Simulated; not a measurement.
# BH₃ + CH₅N: a complex and its separated parts

The complex below is one end of an elementary step. How strongly is it bound against its free parts?

Program: an electronic-structure code, Gaussian basis. Level of theory: PBE0-D4/def2-TZVP structures, single points in def2-TZVPP, no counterpoise correction. These are calculated values, not measurements.

Levels: SPW92, PBE-D4, BLYP-D4, r2SCAN-D4, B97M-V, PBE0-D4, B3LYP-D4, r2SCAN0-D4, BHLYP-D4, CAM-B3LYP-D4, wB97X-V, wB97M-V, B2PLYP, PBE-QIDH, RPA on PBE, Hartree-Fock, MP2, CCSD, CCSD(T).

Cores are frozen in the correlated methods. B3LYP uses VWN-RPA correlation. B2PLYP carries no dispersion term here.

94 further runs of the same task are left out: 94 set aside as unsound or not needed.

### 1 The starting structure

The complex: 11 atoms, charge 0, spin multiplicity 1.

Atoms are counted from 1 here; the program's logs count them from 0.

Bond lengths: B1–N2 1.626 Å, B1–H4 1.214 Å, B1–H5 1.214 Å, B1–H7 1.214 Å, N2–C3 1.469 Å, N2–H6 1.016 Å, N2–H8 1.016 Å, C3–H9 1.089 Å, C3–H10 1.092 Å, C3–H11 1.089 Å. Angles: N2–B1–H4 105.4°, N2–B1–H5 105.6°, N2–B1–H7 105.4°, H4–B1–H5 113.2°, H4–B1–H7 113.1°, H5–B1–H7 113.2°, B1–N2–C3 114.0°, B1–N2–H6 108.2°, B1–N2–H8 108.2°, C3–N2–H6 109.9°, C3–N2–H8 109.9°, H6–N2–H8 106.4°, N2–C3–H9 108.2°, N2–C3–H10 111.8°, N2–C3–H11 108.2°, H9–C3–H10 110.1°, H9–C3–H11 108.3°, H10–C3–H11 110.1°.

Coordinates:

```csv
atom,x (Å),y (Å),z (Å)
B1,-0.7095,1.1447,0.0027
N2,0.2827,-0.0254,0.5414
C3,0.4902,-1.1198,-0.4160
H4,-1.7692,0.5941,-0.2171
H5,-0.7715,1.9586,0.9012
H6,1.1740,0.3993,0.7794
H7,-0.1814,1.5798,-1.0004
H8,-0.1004,-0.3920,1.4077
H9,0.9032,-0.6979,-1.3306
H10,1.1608,-1.8848,-0.0195
H11,-0.4794,-1.5566,-0.6488
```

Its parts: BH₃ holds atoms 1, 4, 5, 7; CH₅N holds atoms 2, 3, 6, 8, 9, 10, 11. Each part counts its atoms afresh in its own runs.

### 2 Relaxing BH₃ alone

relax-a/in.yaml reads:

```yaml
crystal:
  periodic: [false, false, false]
  atoms:
    - {symbol: B, position_ang: [-0.709519, 1.144738, 0.002686]}
    - {symbol: H, position_ang: [-1.769150, 0.594069, -0.217112]}
    - {symbol: H, position_ang: [-0.771498, 1.958600, 0.901208]}
    - {symbol: H, position_ang: [-0.181399, 1.579768, -1.000410]}
basis:
  gaussian: {orbitals: def2-TZVP}
hamiltonian: {xc: pbe0, dispersion: d4}
relax: {f_tol: 0.005, max_steps: 200}
```

Run with:

```
dft run in.yaml --threads 2 --pin off --events-out ev --progress --plain --max-ram 4352MiB
```

The runs that follow: Relaxing CH₅N alone; SPW92/def2-TZVPP; PBE-D4/def2-TZVPP; BLYP-D4/def2-TZVPP; r2SCAN-D4/def2-TZVPP; B97M-V/def2-TZVPP; PBE0-D4/def2-TZVPP; B3LYP-D4/def2-TZVPP; r2SCAN0-D4/def2-TZVPP; BHLYP-D4/def2-TZVPP; CAM-B3LYP-D4/def2-TZVPP; wB97X-V/def2-TZVPP; wB97M-V/def2-TZVPP; B2PLYP/def2-TZVPP; PBE-QIDH/def2-TZVPP; RPA on PBE/def2-TZVPP; CCSD(T)/def2-TZVPP; Vibrations of BH₃; Vibrations of CH₅N.

**Question.** What will these runs give? Wanted: complex less parts, CCSD(T)/def2-TZVPP; with zero-point energy; largest T1 diagnostic.

As calculated:

| quantity | value |
| --- | --- |
| complex less parts, CCSD(T)/def2-TZVPP | -156.4 kJ/mol |
| with zero-point energy | -134.1 kJ/mol |
| largest T1 diagnostic | 0.009 |

At CCSD(T) the complex lies 156.4 kJ/mol below its parts. The functionals run from wB97X-V, off by -0.1 kJ/mol, to SPW92, off by -64.8 kJ/mol, against CCSD(T). By rung, the mean size of the error is: LDA 64.8, GGA 12.1, meta-GGA 6.8, hybrid 9.9, range-separated hybrid 1.3, double hybrid 9.3 kJ/mol. PBE-D4 gives a relative energy 16.4 kJ/mol too low, outside chemical accuracy (1 kcal/mol, 4.2 kJ/mol). No counterpoise was applied, and triple zeta lacks some correlation, so the CCSD(T) reference has a basis error of its own, and close matches with it are partly luck.

Timing: 160 of the runs behind this (inputs of 2 to 11 atoms) needed 0.1 s to 2.1 min of wall time each (median 2.3 s), on 2 threads of Intel Xeon Platinum 8259CL. Among them: BLYP-D4/def2-TZVPP (7 runs, 2 to 11 atoms), 0.15 to 2.3 s each; B3LYP-D4/def2-TZVPP (7 runs, 2 to 11 atoms), 0.15 to 2.8 s each; r2SCAN-D4/def2-TZVPP (7 runs, 2 to 11 atoms), 0.35 to 3.4 s each; PBE0-D4/def2-TZVP relaxation (4 runs, 2 to 9 atoms), 0.2 to 8 s each; wB97M-V/def2-TZVPP (7 runs, 2 to 11 atoms), 0.25 to 7.5 s each; PBE0-D4/def2-TZVP (2 runs, 11 atoms), 37 s to 2.1 min each. Each time covers all that its run computed. The hosts were shared, so the times are rough. The program was a development build.
